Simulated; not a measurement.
# NbRu: one candidate structure, part 2 of 3

Where does NbRu go from the start given, TmNi type (Pnma, No. 62)?

DFT PBE, scalar-relativistic, plane waves, PAW.

## Step 3: Rough relaxation on the coarse mesh

Contents of input.yaml:

```yaml
crystal:
  lattice:
    - [6.6854868257, 0.0, 0.0]
    - [0.0, 3.9478952376, 0.0]
    - [0.0, 0.0, 5.1870156406]
  atoms:
    - { symbol: Nb, position: [0.177, 0.25, 0.134] }
    - { symbol: Nb, position: [0.323, 0.75, 0.634] }
    - { symbol: Nb, position: [0.677, 0.25, 0.366] }
    - { symbol: Nb, position: [0.823, 0.75, 0.866] }
    - { symbol: Ru, position: [0.04, 0.25, 0.63] }
    - { symbol: Ru, position: [0.46, 0.75, 0.13] }
    - { symbol: Ru, position: [0.54, 0.25, 0.87] }
    - { symbol: Ru, position: [0.96, 0.75, 0.37] }
basis:
  ecutwfc: 420
kpoints:
  mp_grid: { grid: [4, 4, 4] }
hamiltonian:
  xc: pbe
scf:
  occupations: { method: gaussian, width: 0.1 }
  lower_state_search: "off"
output:
  forces: true
  stress: true
  eigenvalues: true
relax:
  adjacent_minimum: "off"
  f_tol: 0.04
  max_steps: 70
  cell: { stress_tol: 0.4 }
```

The run is started by

```
> dft run input.yaml --threads 1 --pin off --max-ram 2560MiB --backend cpu --events-out ev --progress --plain --runs-dir out
```

Output:

```text
Warning: RAYON_NUM_THREADS=1 ignored (pool sized by the plan → 1); use --threads N
Engine: dft, aarch64-unknown-linux-gnu
Pseudopotentials: kind: paw
Pseudopotential: Nb, paw, valence charge 13, recommended cutoff 420 eV (normal), Nb.paw
Pseudopotential: Ru, paw, valence charge 16, recommended cutoff 420 eV (normal), Ru.paw
Functional definition: PBE
  parameter kappa = 0.804
  parameter beta = 0.06672455060314922
  exchange = pbe_x(kappa = kappa, mu = beta*pi^2/3)
  correlation = pbe_c(beta = beta)
Crystal: 8 atoms, lattice volume = 136.904 Å³
Basis set: ecut = 420 eV, 2671 PW (Γ), exchange–correlation on 90×54×72 points (8 copies of the dense FFT grid, shifted against one another)
Bands: 70, of which v1, the nominal top of the filled ones, is band 58 counted from 1 (57 counted from 0)
Symmetry: 8 space group operations
Space group: Pnma (ITA 62), of the structure as read, at distance tolerance 5.2e-5 Å
k-points: 27 of 64
Non-local potential: Nb, projectors of the file, l = 0: 3, l = 1: 2, l = 2: 2, l = 3: 1
Non-local potential: Ru, projectors of the file, l = 0: 3, l = 1: 2, l = 2: 2, l = 3: 1
PAW form: soft (Blöchl's): semilocal exchange-correlation on the pseudo side does not see the compensation charge
PAW one-centre angular grid: Nb, 590 points (default); XC on 64 Gauss nodes
PAW one-centre angular grid: Ru, 590 points (default); XC on 64 Gauss nodes
Initial density: superposition of atomic densities (neutral atoms: chi_scale 0, normalization atom), corrected by the library's trained network
Initial wavefunctions: pseudopotential atomic-orbital guess
Functional: x = pbe(κ = 0.804, μ = 0.2195149727645171), c = pbe(β = 0.06672455060314922)
SCF iter   1: F=—  HF=-41722.961207 eV  |F-HF|=—  |Δ(HF+E_count)|=         —  Δρ=8.42e-3  dr2=9.48e-2  ethr=1.77e-3  ⟨swp⟩=4.3  Hψ=5825  notcnv=0
preconditioner: auto → Kerker (q_TF=auto, 2.654 Å⁻¹)  [metal: Δε(μ)=0.014 eV  Ē_g=4.121 eV  σ=0.100 eV  W_gap=0.08  n_scr=42 (ndim 8)  ℏωp=22.9 eV  f_vac=0.000  D(μ)=9.23/eV (n_scr^D=102)]
SCF iter   2: F=—  HF=-41722.956789 eV  |F-HF|=—  |Δ(HF+E_count)|=   4.42e-3  Δρ=4.21e-3  dr2=2.03e-2  ethr=8.17e-5  ⟨swp⟩=1.8  Hψ=2244  notcnv=0
SCF iter   3: F=—  HF=-41722.954851 eV  |F-HF|=—  |Δ(HF+E_count)|=   1.94e-3  Δρ=7.67e-4  dr2=6.30e-4  ethr=1.75e-5  ⟨swp⟩=2.1  Hψ=2415  notcnv=0
SCF iter   4: F=—  HF=-41722.954779 eV  |F-HF|=—  |Δ(HF+E_count)|=   7.21e-5  Δρ=1.38e-4  dr2=3.30e-5  ethr=5.43e-7  ⟨swp⟩=2.1  Hψ=3339  notcnv=0
SCF iter   5: F=—  HF=-41722.954754 eV  |F-HF|=—  |Δ(HF+E_count)|=   2.55e-5  Δρ=4.64e-5  dr2=2.91e-6  ethr=2.84e-8  ⟨swp⟩=2.1  Hψ=2596  notcnv=0
SCF iter   6: F=—  HF=-41722.954753 eV  |F-HF|=—  |Δ(HF+E_count)|=   1.41e-7  Δρ=1.13e-5  dr2=2.01e-7  ethr=2.51e-9  ⟨swp⟩=2.0  Hψ=2495  notcnv=0
SCF iter   7: F=-41722.954753 eV  HF=-41722.954753 eV  |F-HF|=1.02e-10  |Δ(HF+E_count)|=  9.75e-10  Δρ=2.33e-6  dr2=5.30e-9  ethr=8.62e-11  ⟨swp⟩=8.0  Hψ=6524  notcnv=0
SCF 1 converged in 7 iterations: F = -41722.954753 eV  dr2 = 5.30e-9
relax step   1: F+E_penalty+E_count = -41722.95475336 eV  Δ(F+E_penalty+E_count) = +0.000e0 eV  max|allowed force component| = 1.827e0 eV/Å  Δτ_max = 0.0000 Å  P = +0.861 GPa  Ω = 136.904 Å³  (7 SCF iters, dr2 threshold 1.00e-7 eV, accepted)
Crystal: 8 atoms, lattice volume = 130.115 Å³
Basis set: ecut = 420 eV, 2561 PW (Γ), exchange–correlation on 90×54×72 points (8 copies of the dense FFT grid, shifted against one another)
Initial density: handed on by an earlier stage of this run
Initial wavefunctions: those handed on with the density
iter 1 solved again at ethr=5.97e-4 eV; its pass at ethr=3.10e-3 eV (dr2=6.93e-1 eV) is discarded
SCF iter   1: F=—  HF=-41723.957954 eV  |F-HF|=—  |Δ(HF+E_count)|=         —  Δρ=2.43e-2  dr2=6.86e-1  ethr=5.97e-4  ⟨swp⟩=1.0  Hψ=10018  notcnv=0
preconditioner: auto → Kerker (q_TF=auto, 2.677 Å⁻¹)  [metal: Δε(μ)=0.004 eV  Ē_g=4.303 eV  σ=0.100 eV  W_gap=0.02  n_scr=42 (ndim 8)  ℏωp=23.5 eV  f_vac=0.000  D(μ)=9.75/eV (n_scr^D=110)]
SCF iter   2: F=—  HF=-41723.903087 eV  |F-HF|=—  |Δ(HF+E_count)|=   5.49e-2  Δρ=1.30e-2  dr2=1.80e-1  ethr=5.92e-4  ⟨swp⟩=1.0  Hψ=1890  notcnv=0
SCF iter   3: F=—  HF=-41723.885204 eV  |F-HF|=—  |Δ(HF+E_count)|=   1.79e-2  Δρ=1.89e-3  dr2=3.90e-3  ethr=1.55e-4  ⟨swp⟩=2.5  Hψ=2564  notcnv=0
SCF iter   4: F=—  HF=-41723.885099 eV  |F-HF|=—  |Δ(HF+E_count)|=   1.05e-4  Δρ=3.20e-4  dr2=8.98e-5  ethr=3.36e-6  ⟨swp⟩=2.3  Hψ=2848  notcnv=0
SCF iter   5: F=—  HF=-41723.885110 eV  |F-HF|=—  |Δ(HF+E_count)|=   1.07e-5  Δρ=7.43e-5  dr2=8.70e-6  ethr=7.74e-8  ⟨swp⟩=2.1  Hψ=2968  notcnv=0
SCF iter   6: F=-41723.885109 eV  HF=-41723.885109 eV  |F-HF|=5.79e-8  |Δ(HF+E_count)|=   5.18e-7  Δρ=1.78e-5  dr2=3.18e-7  ethr=6.90e-10  ⟨swp⟩=4.3  Hψ=7803  notcnv=0
SCF 2 converged in 6 iterations: F = -41723.885109 eV  dr2 = 3.18e-7
relax step   2: F+E_penalty+E_count = -41723.88510921 eV  Δ(F+E_penalty+E_count) = -9.304e-1 eV  max|allowed force component| = 1.124e0 eV/Å  Δτ_max = 0.1344 Å  P = +8.168 GPa  Ω = 130.115 Å³  energy of the carried Pulay correction = +2.051e-3 eV  (6 SCF iters, dr2 threshold 8.00e-7 eV, accepted)
Crystal: 8 atoms, lattice volume = 137.191 Å³
Basis set: ecut = 420 eV, 2695 PW (Γ), exchange–correlation on 90×54×72 points (8 copies of the dense FFT grid, shifted against one another)
iter 1 solved again at ethr=2.21e-4 eV; its pass at ethr=3.10e-3 eV (dr2=2.57e-1 eV) is discarded
SCF iter   1: F=—  HF=-41724.636926 eV  |F-HF|=—  |Δ(HF+E_count)|=         —  Δρ=1.81e-2  dr2=2.55e-1  ethr=2.21e-4  ⟨swp⟩=1.5  Hψ=9805  notcnv=0
preconditioner: auto → Kerker (q_TF=auto, 2.653 Å⁻¹)  [metal: Δε(μ)=0.020 eV  Ē_g=4.126 eV  σ=0.100 eV  W_gap=0.11  n_scr=42 (ndim 8)  ℏωp=22.9 eV  f_vac=0.000  D(μ)=7.31/eV (n_scr^D=66)]
SCF iter   2: F=—  HF=-41724.596616 eV  |F-HF|=—  |Δ(HF+E_count)|=   4.03e-2  Δρ=1.03e-2  dr2=7.98e-2  ethr=2.20e-4  ⟨swp⟩=1.0  Hψ=1890  notcnv=0
SCF iter   3: F=—  HF=-41724.583408 eV  |F-HF|=—  |Δ(HF+E_count)|=   1.32e-2  Δρ=1.59e-3  dr2=2.57e-3  ethr=6.88e-5  ⟨swp⟩=2.0  Hψ=3145  notcnv=0
SCF iter   4: F=—  HF=-41724.583252 eV  |F-HF|=—  |Δ(HF+E_count)|=   1.56e-4  Δρ=2.57e-4  dr2=7.83e-5  ethr=2.22e-6  ⟨swp⟩=2.0  Hψ=2970  notcnv=0
SCF iter   5: F=—  HF=-41724.583301 eV  |F-HF|=—  |Δ(HF+E_count)|=   4.88e-5  Δρ=5.62e-5  dr2=4.70e-6  ethr=6.75e-8  ⟨swp⟩=2.5  Hψ=2829  notcnv=0
SCF iter   6: F=-41724.583300 eV  HF=-41724.583301 eV  |F-HF|=4.09e-7  |Δ(HF+E_count)|=   4.27e-7  Δρ=2.02e-5  dr2=6.36e-7  ethr=6.90e-10  ⟨swp⟩=5.8  Hψ=7870  notcnv=0
SCF 3 converged in 6 iterations: F = -41724.583300 eV  dr2 = 6.36e-7
relax step   3: F+E_penalty+E_count = -41724.58330031 eV  Δ(F+E_penalty+E_count) = -6.982e-1 eV  max|allowed force component| = 5.171e-1 eV/Å  Δτ_max = 0.1218 Å  P = -4.901 GPa  Ω = 137.191 Å³  energy of the carried Pulay correction = -8.458e-5 eV  (6 SCF iters, dr2 threshold 8.00e-7 eV, accepted)
[... from here on, the SCF cycles and remarks between the steps are left out ...]
relax step   4: F+E_penalty+E_count = -41725.10289157 eV  Δ(F+E_penalty+E_count) = -5.196e-1 eV  max|allowed force component| = 4.011e-1 eV/Å  Δτ_max = 0.0588 Å  P = +1.133 GPa  Ω = 131.991 Å³  energy of the carried Pulay correction = +1.474e-3 eV  (6 SCF iters, dr2 threshold 8.00e-7 eV, accepted)
relax step   5: F+E_penalty+E_count = -41725.25023205 eV  Δ(F+E_penalty+E_count) = -1.473e-1 eV  max|allowed force component| = 3.853e-1 eV/Å  Δτ_max = 0.0565 Å  P = +1.001 GPa  Ω = 130.586 Å³  energy of the carried Pulay correction = +1.905e-3 eV  (6 SCF iters, dr2 threshold 8.00e-7 eV, accepted)
relax step   6: F+E_penalty+E_count = -41725.32122815 eV  Δ(F+E_penalty+E_count) = -7.100e-2 eV  max|allowed force component| = 1.811e-1 eV/Å  Δτ_max = 0.1074 Å  P = +0.523 GPa  Ω = 130.110 Å³  energy of the carried Pulay correction = +2.052e-3 eV  (6 SCF iters, dr2 threshold 8.00e-7 eV, accepted)
relax step   7: F+E_penalty+E_count = -41725.34078680 eV  Δ(F+E_penalty+E_count) = -1.956e-2 eV  max|allowed force component| = 5.713e-2 eV/Å  Δτ_max = 0.0346 Å  P = +0.209 GPa  Ω = 130.695 Å³  energy of the carried Pulay correction = +1.871e-3 eV  (6 SCF iters, dr2 threshold 8.00e-7 eV, accepted)
relax step   8: F+E_penalty+E_count = -41725.34193321 eV  Δ(F+E_penalty+E_count) = -1.146e-3 eV  max|allowed force component| = 1.922e-2 eV/Å  Δτ_max = 0.0126 Å  P = +0.069 GPa  Ω = 130.845 Å³  energy of the carried Pulay correction = +1.825e-3 eV  (6 SCF iters, dr2 threshold 5.39e-7 eV, accepted)
relax step   9: F+E_penalty+E_count = -41725.34654773 eV  Δ(F+E_penalty+E_count) = -4.615e-3 eV  max|allowed force component| = 1.891e-2 eV/Å  Δτ_max = 0.0000 Å  P = +0.189 GPa  Ω = 130.845 Å³  stress off target by 4.33e-1 GPa  SCF on the basis re-selected at this cell (its energy is not comparable with the rows above)  (6 SCF iters)
relax step  10: F+E_penalty+E_count = -41725.34711968 eV  Δ(F+E_penalty+E_count) = -5.719e-4 eV  max|allowed force component| = 7.053e-3 eV/Å  Δτ_max = 0.0058 Å  P = -0.105 GPa  Ω = 130.969 Å³  energy of the carried Pulay correction = -3.776e-5 eV  (6 SCF iters, dr2 threshold 4.69e-7 eV, accepted)
iter 1 solved again at ethr=1.92e-7 eV; its pass at ethr=3.10e-3 eV (dr2=2.23e-4 eV) is discarded
SCF iter   1: F=—  HF=-41725.347243 eV  |F-HF|=—  |Δ(HF+E_count)|=         —  Δρ=7.86e-6  dr2=1.48e-8  ethr=1.92e-7  ⟨swp⟩=3.0  Hψ=10993  notcnv=0
eigensolver tolerance schedule: the retry pair's looser diagonalisation over-reported the residual by 14997.59 of it (diagonalisation noise at 12.99 of the residual, at the tolerance the schedule requests for it); recorded, not acted on — ethr = c·dr2/N_el stays at c = 1.0e-1
SCF iter   2: F=—  HF=-41725.347152 eV  |F-HF|=—  |Δ(HF+E_count)|=   9.08e-5  Δρ=3.74e-6  dr2=2.52e-9  ethr=1.28e-11  ⟨swp⟩=3.0  Hψ=4630  notcnv=0
iter 3 did not close the SCF: its close was put off for the readings that it lacked (scf_convergence_deferred on its scf_iter line)
SCF iter   3: F=-41725.347152 eV  HF=-41725.347152 eV  |F-HF|=5.38e-10  |Δ(HF+E_count)|=   7.94e-9  Δρ=9.27e-7  dr2=2.02e-10  ethr=2.17e-12  ⟨swp⟩=2.7  Hψ=3512  notcnv=0
iter 4 did not close the SCF: its close was put off for the readings that it lacked (scf_convergence_deferred on its scf_iter line)
SCF iter   4: F=-41725.347152 eV  HF=-41725.347152 eV  |F-HF|=7.28e-12  |Δ(HF+E_count)|=  5.53e-10  Δρ=1.68e-7  dr2=2.35e-11  ethr=1.00e-12  ⟨swp⟩=1.0  Hψ=1890  notcnv=0
iter 5 did not close the SCF: its close was put off for the readings that it lacked (scf_convergence_deferred on its scf_iter line)
SCF iter   5: F=-41725.347152 eV  HF=-41725.347152 eV  |F-HF|=0.00e0  |Δ(HF+E_count)|=    0.00e0  Δρ=3.35e-8  dr2=1.22e-12  ethr=1.00e-12  ⟨swp⟩=1.0  Hψ=1890  notcnv=0
iter 6 did not close the SCF: its close was put off for the readings that it lacked (scf_convergence_deferred on its scf_iter line)
SCF iter   6: F=-41725.347152 eV  HF=-41725.347152 eV  |F-HF|=0.00e0  |Δ(HF+E_count)|=    0.00e0  Δρ=7.91e-9  dr2=3.94e-14  ethr=1.00e-12  ⟨swp⟩=1.0  Hψ=1890  notcnv=0
SCF iter   7: F=-41725.347152 eV  HF=-41725.347152 eV  |F-HF|=0.00e0  |Δ(HF+E_count)|=  7.28e-12  Δρ=2.11e-9  dr2=3.43e-15  ethr=1.00e-12  ⟨swp⟩=1.0  Hψ=3888  notcnv=0
SCF 11 converged in 7 iterations: F = -41725.347152 eV  dr2 = 3.43e-15
relax step  11: F+E_penalty+E_count = -41725.34715218 eV  Δ(F+E_penalty+E_count) = -3.250e-5 eV  max|allowed force component| = 7.048e-3 eV/Å  Δτ_max = 0.0000 Å  P = -0.105 GPa  Ω = 130.969 Å³  stress off target by 1.35e-1 GPa  SCF on the basis re-selected at this cell (its energy is not comparable with the rows above)  (7 SCF iters)
basis re-selected at this cell: Δ(F+E_penalty+E_count) = -3.250e-5 eV, ΔP = -0.000 GPa vs the last step (what re-selecting the basis moved, of the pressure what is left beyond the Pulay correction that the steps carried, after the strain that the cell walked since its last selection, with what the two solves' SCF thresholds leave and, on support functions, any second-order correction that the steps lacked; it is no measure of the basis error at this ecutwfc). This SCF's stress stands 1.35e-1 GPa from its target on what of the cell is left free (relax.cell.stress_tol is 4.00e-1 GPa) and its largest allowed force component is 7.05e-3 eV/Å (relax.f_tol is 4.00e-2 eV/Å): within both
SCF converged after 7 iterations
Free energy (F): -41725.347152 eV
Harris-Foulkes:  -41725.347152 eV  (|F-HF|=0.00e0)
Internal energy: -41725.315834 eV  (E = F + TS)
E sigma→0 (E₀):  -41725.331493 eV
Entropy (-TS):   -0.031318 eV (-3.915 meV/atom)
Fermi energy:    19.612225 eV
--- Per-component energies (eV) ---
  E_band       = -646.568305
  E_kinetic    = 3639.318098
  E_local      = -8736.016350  (includes V_loc(G=0)·N_el)
  E_nonlocal   = 1850.350252
  E_hartree    = 2864.430320
  E_xc         = -1465.377593
  E_vxc        = -1809.857501  (∫ρ·V_xc dr)
  E_paw        = -26137.279032  (= ΣΔE_a)
  E_vpaw       = -1319.222722  (= ΣTr[D̂ρ^β])
  E_aug_tail   = -0.000720  (compensation charges beyond the density's cutoff)
  E_ewald      = -13740.740808
  E_smearing   = -0.031318  (= −TS)
  E_closure    = 0.000000  (closes the sum)
  Σ components = -41725.347152   (vs F -41725.347152, Δ=0.00e0)
--- Forces (eV/Å), atoms counted from 1 ---
  atom   1  Nb     0.00477263     0.00000000    -0.00206595
  atom   2  Nb    -0.00477263     0.00000000    -0.00206595
  atom   3  Nb     0.00477263     0.00000000     0.00206595
  atom   4  Nb    -0.00477263     0.00000000     0.00206595
  atom   5  Ru     0.00081589     0.00000000    -0.00704763
  atom   6  Ru    -0.00081589     0.00000000    -0.00704763
  atom   7  Ru     0.00081589     0.00000000     0.00704763
  atom   8  Ru    -0.00081589     0.00000000     0.00704763
  max |Σ_I F_I| component: 3.47e-18 eV/Å
--- Stress (GPa, compression-positive) ---
       -0.134624       0.000000       0.000000
        0.000000      -0.050438       0.000000
        0.000000       0.000000      -0.129076
  P = ⅓ Tr σ = -0.1047 GPa (-1.047 kbar)
--- Band table (eV; the first three rows and the last of 27) ---
  k-point 0: bands = ["-52.8003", "-52.7794", "-52.7766", "-52.7568", "-35.4167", "-35.3755", "-35.3622", "-35.3422", "-22.9385", "-22.9272", "-22.9154", "-22.8740", "-22.8594", "-22.8390", "-22.7783", "-22.7726", "-22.7649", "-22.7343", "-22.7138", "-22.6958", "-11.7353", "-11.6324", "-11.5646", "-11.5008", "-11.4819", "-11.4518", "-11.4501", "-11.4080", "-11.3608", "-11.3218", "-11.2926", "-11.2086", "12.7590", "14.6605", "14.9404", "15.3048", "15.7509", "15.7689", "15.8985", "15.9138", "16.0548", "16.1781", "16.3936", "16.7566", "16.9878", "17.0305", "17.4955", "17.6680", "17.7435", "17.8191", "17.8965", "18.1051", "18.1392", "18.1414", "18.2550", "18.4497", "18.5965", "19.7971", "20.0269", "20.4487", "20.6803", "20.7010", "21.0126", "21.5299", "21.5473", "21.7095", "21.8849", "21.9681", "22.6667", "23.0248"]
  k-point 1: bands = ["-52.7985", "-52.7863", "-52.7698", "-52.7584", "-35.4135", "-35.3879", "-35.3538", "-35.3431", "-22.9361", "-22.9278", "-22.9092", "-22.8800", "-22.8559", "-22.8411", "-22.7715", "-22.7677", "-22.7605", "-22.7388", "-22.7112", "-22.6982", "-11.7284", "-11.6529", "-11.5566", "-11.5117", "-11.4655", "-11.4563", "-11.4549", "-11.4003", "-11.3667", "-11.3553", "-11.2824", "-11.2232", "13.2051", "14.8953", "15.1573", "15.3703", "15.4189", "15.6999", "15.8463", "16.0297", "16.2066", "16.2211", "16.5912", "16.6154", "16.6347", "17.0046", "17.5390", "17.6829", "17.7166", "17.7365", "17.8672", "17.9140", "18.2402", "18.3323", "18.4910", "18.5633", "18.6114", "19.6936", "19.8091", "20.2333", "20.6660", "20.7045", "20.7430", "20.8953", "21.3004", "21.6825", "22.1218", "22.2824", "22.3059", "22.5175"]
  k-point 2: bands = ["-52.7935", "-52.7935", "-52.7630", "-52.7630", "-35.4036", "-35.4036", "-35.3465", "-35.3465", "-22.9310", "-22.9310", "-22.8945", "-22.8945", "-22.8477", "-22.8477", "-22.7638", "-22.7638", "-22.7497", "-22.7497", "-22.7046", "-22.7046", "-11.6975", "-11.6975", "-11.5356", "-11.5356", "-11.4606", "-11.4606", "-11.4186", "-11.4186", "-11.3826", "-11.3826", "-11.2548", "-11.2548", "14.2977", "14.2977", "15.3021", "15.3021", "15.6384", "15.6384", "15.9525", "15.9525", "16.3414", "16.3414", "16.5627", "16.5627", "16.9022", "16.9022", "17.2335", "17.2335", "17.2870", "17.2870", "18.0275", "18.0275", "18.5528", "18.5528", "18.8607", "18.8607", "18.9502", "18.9502", "19.9699", "19.9699", "20.6706", "20.6706", "20.9102", "20.9102", "21.1530", "21.1530", "22.0357", "22.0357", "22.2596", "22.2596"]
  k-point 26: bands = ["-52.7781", "-52.7781", "-52.7781", "-52.7781", "-35.3760", "-35.3760", "-35.3760", "-35.3760", "-22.8962", "-22.8962", "-22.8962", "-22.8962", "-22.8160", "-22.8160", "-22.8160", "-22.8160", "-22.7342", "-22.7342", "-22.7342", "-22.7342", "-11.6239", "-11.6239", "-11.6239", "-11.6239", "-11.4223", "-11.4223", "-11.4223", "-11.4223", "-11.3278", "-11.3278", "-11.3278", "-11.3278", "15.4326", "15.4326", "15.4326", "15.4326", "15.7196", "15.7196", "15.7196", "15.7196", "16.4637", "16.4637", "16.4637", "16.4637", "16.9066", "16.9066", "16.9066", "16.9066", "17.9724", "17.9724", "17.9724", "17.9724", "18.5331", "18.5331", "18.5331", "18.5331", "19.4236", "19.4236", "19.4236", "19.4236", "20.7748", "20.7748", "20.7748", "20.7748", "21.2728", "21.2728", "21.2728", "21.2728", "22.5651", "22.5651"]
--- Relaxed structure (9 steps of the walk, 9 accepted, 2 SCFs on fresh bases) ---
  F+E_penalty+E_count = -41725.34715218 eV   max|allowed force component| = 7.048e-3 eV/Å   (the final SCF, on the basis selected at the relaxed cell)
  cell:  # Å, volume = 130.9685 Å³
    - [5.578669094890723, 0.0, 0.0]
    - [0.0, 4.392872021551302, 0.0]
    - [0.0, 0.0, 5.344261596965337]
  atoms:
    - { symbol: Nb, position: [0.16002441875359846, 0.25, 0.1315784855775285] }
    - { symbol: Nb, position: [0.33997558124640154, 0.75, 0.6315784855775286] }
    - { symbol: Nb, position: [0.6600244187535986, 0.25, 0.36842151442247156] }
    - { symbol: Nb, position: [0.8399755812464015, 0.75, 0.8684215144224717] }
    - { symbol: Ru, position: [0.05697498677113402, 0.25, 0.6667575312198103] }
    - { symbol: Ru, position: [0.443025013228866, 0.75, 0.16675753121981032] }
    - { symbol: Ru, position: [0.5569749867711342, 0.25, 0.8332424687801897] }
    - { symbol: Ru, position: [0.943025013228866, 0.75, 0.3332424687801897] }
```

Wall time 3.1 min (1 thread of Arm Neoverse V1, shared host); peak memory 0.51 GiB.

Relaxation path:

```csv
step,E - E(step 1) (eV/cell),largest force component (eV/Å),pressure (GPa),volume (Å³)
1,0.0000,1.8266,0.86,136.90
2,-0.9304,1.1237,8.17,130.12
3,-1.6285,0.5171,-4.90,137.19
4,-2.1481,0.4011,1.13,131.99
5,-2.2955,0.3853,1.00,130.59
6,-2.3665,0.1811,0.52,130.11
7,-2.3860,0.0571,0.21,130.70
8,-2.3872,0.0192,0.07,130.85
9,-2.3918,0.0189,0.19,130.85
10,-2.3924,0.0071,-0.10,130.97
11,-2.3924,0.0070,-0.10,130.97
```

Step 1 is the start. Steps 9, 11 each repeat the geometry before them on a plane-wave basis chosen anew, so the energy can jump there without any move.

|  | before | after | change |
| --- | --- | --- | --- |
| a (Å) | 6.685 | 5.579 | -16.6 % |
| b (Å) | 3.948 | 4.393 | +11.3 % |
| c (Å) | 5.187 | 5.344 | +3.0 % |
| volume (Å³/atom) | 17.11 | 16.37 | -4.3 % |
| shortest distance (Å) | 2.450 | 2.550 | +4.1 % |
| space group (0.01 Å) | Pnma | Pnma | same |

Forces and stress were held to the start's 8 operations: a distortion of lower symmetry was not tested.

(Part 2 of 3 ends here.)
